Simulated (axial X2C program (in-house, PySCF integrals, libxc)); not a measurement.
# SrCa⁺: EOM-IP-CCSD levels

Wanted for SrCa⁺: EOM-IP-CCSD levels, at the two-component level.

Computed with an in-house X2C program for linear molecules on PySCF integrals. Level: two-component X2C with atomic mean-field terms, Sr dyall-cv3z, Ca dyall-cv3z.

All values are calculated.

## Step 1: Input

task.json reads:

```json
{"zs": [38, 20], "q": 1, "bas": ["dyall-cv3z", "dyall-cv3z"], "r0": 3.56, "eom": "ip", "rq": 0, "thr": -2.0, "nmax": 95, "grid": [1, 0.96, 1.045, 0.92, 1.09, 1.15]}
```

Keys: zs atomic numbers; q charge; bas basis sets; r0 starting distance in Å; eom kind of EOM run; thr threshold in hartree for freezing inner shells (an s shell follows its p shell); nmax most natural virtual spinors; grid distances as factors.

Launch:

```sh
$ python soeom.py task.json out
```

Nuclei are Gaussian, cores are contracted, and the Gaunt term is on.

## Step 2: EOM-IP-CCSD at 4.435 Å

Reference: the closed shell SrCa; 20 electrons correlated, 82 virtual spinors; roots sought by Ω: 1/2: 4, 3/2: 3, 5/2: 1.

Output:

```text
two-component X2C + atomic mean field  HF
basis functions 238  fitting functions 1025  grid points 5811
iter        total energy     max residual
   1      -3855.655583035     2.43e-01
   2      -3855.676230775     3.70e-03
   3      -3855.676600628     7.27e-04
   4      -3855.676633174     3.18e-04
   5      -3855.676638453     7.32e-05
   6      -3855.676639805     3.04e-05
   7      -3855.676640005     1.76e-05
   8      -3855.676640080     6.74e-06
   9      -3855.676640088     1.82e-06
  10      -3855.676640089     6.57e-07
converged
one-electron -5504.95707953  Coulomb 1699.46006448  exact exchange -139.39324623  xc functional 0.00000000  nuclear repulsion 90.68200232  atomic mean-field constant -1.46838113
correlated 20  virtual 316  natural virtual 82  E(MP2) -0.526582695  MP2 remainder -0.097736029
iter   CCSD correlation   residual
   1     -0.452799154   1.45e-01
   2     -0.461944696   5.45e-02
   3     -0.461868582   1.50e-02
   4     -0.461772663   6.36e-03
   5     -0.461800087   2.19e-03
   6     -0.461799466   8.21e-04
   7     -0.461797759   3.40e-04
   8     -0.461800985   1.64e-04
   9     -0.461799166   7.05e-05
  10     -0.461798661   2.65e-05
  11     -0.461798425   1.11e-05
  12     -0.461798354   4.76e-06
  13     -0.461798362   2.44e-06
(T) -0.011234835  T1 0.0159  D1 0.0458  max T2 0.117
EOM-IP-CCSD roots
2*Omega      energy/Eh   energy/eV  one-particle weight
    1       0.18289606      4.9769      0.953
    1       0.22789450      6.2013      0.767
    1       0.26888478      7.3167      0.000
    1       0.27566508      7.5012      0.000
    3       0.26889068      7.3169      0.000
    3       0.27661120      7.5270      0.000
    3       0.28313422      7.7045      0.000
    5       0.28342457      7.7124      0.000
```

T1 in the output is the amplitude norm over the root of the electron number; divide by √2 for the Lee–Taylor value.

```csv
Ω,vertical IE (eV),above lowest (cm⁻¹),spinor,weight
1/2,4.977,0,"46% Sr sσ, 29% Ca sσ, 13% Ca pσ",0.95
1/2,6.201,9880,"55% Ca sσ, 36% Sr sσ",0.77
```

Wall time 34 s (1 thread of Arm Neoverse N1, shared host); peak memory 1.2 GiB.

## Step 3: EOM-IP-CCSD at 4.258 Å

```csv
Ω,vertical IE (eV),above lowest (cm⁻¹),spinor,weight
1/2,4.914,0,"43% Sr sσ, 28% Ca sσ, 14% Ca pσ",0.95
1/2,6.244,10720,"53% Ca sσ, 37% Sr sσ",0.74
```

Wall time 36 s (1 thread of Arm Neoverse N1, shared host); peak memory 1.2 GiB.

## Step 4: EOM-IP-CCSD at 4.635 Å

```csv
Ω,vertical IE (eV),above lowest (cm⁻¹),spinor,weight
1/2,5.050,0,"50% Sr sσ, 29% Ca sσ, 11% Ca pσ",0.95
1/2,6.164,8980,"57% Ca sσ, 35% Sr sσ",0.79
```

Run time: 36 s. Hardware: 1 thread of Arm Neoverse N1, shared host; peak memory 1.2 GiB.

## Step 5: EOM-IP-CCSD at 4.080 Å

```csv
Ω,vertical IE (eV),above lowest (cm⁻¹),spinor,weight
1/2,4.856,0,"40% Sr sσ, 27% Ca sσ, 16% Ca pσ",0.96
1/2,6.295,11610,"52% Ca sσ, 37% Sr sσ",0.71
```

Wall time 38 s (1 thread of Arm Neoverse N1, shared host); peak memory 1.2 GiB.

## Step 6: EOM-IP-CCSD at 4.834 Å

```csv
Ω,vertical IE (eV),above lowest (cm⁻¹),spinor,weight
1/2,5.125,0,"53% Sr sσ, 29% Ca sσ, 9% Ca pσ",0.95
1/2,6.137,8160,"59% Ca sσ, 34% Sr sσ",0.82
```

It took 35 s on 1 thread of Arm Neoverse N1, shared host; peak memory 1.2 GiB.

## Step 7: EOM-IP-CCSD at 5.100 Å

```csv
Ω,vertical IE (eV),above lowest (cm⁻¹),spinor,weight
1/2,5.223,0,"58% Sr sσ, 28% Ca sσ, 8% Ca pσ",0.95
1/2,6.115,7190,"62% Ca sσ, 32% Sr sσ",0.85
```

It took 35 s on 1 thread of Arm Neoverse N1, shared host; peak memory 1.2 GiB.

## Step 8: Curves of the states

Energies in eV from the lowest point of the lowest state; states are followed by energy order within each Ω.

```csv
R (Å),(1)Ω=1/2,(2)Ω=1/2
4.080,0.0000,1.4392
4.258,0.0221,1.3514
4.435,0.0663,1.2908
4.635,0.1329,1.2468
4.834,0.2096,1.2220
5.100,0.3177,1.2096
```

## Step 9: Summary of results

```
              quantity                            value
lowest root at 4.435 Å                Ω = 1/2, 4.977 eV
             next root  Ω = 1/2, about 9880 cm⁻¹ higher
   T1 of the reference                            0.011
```

The first ionisation of SrCa costs 4.98 eV and empties a spinor of 46% Sr sσ, 29% Ca sσ, 13% Ca pσ. Errors of 0.1 to 0.3 eV are usual at this size, and roots led by higher excitations are left out, so the list is incomplete, and low states of that kind can be missing.
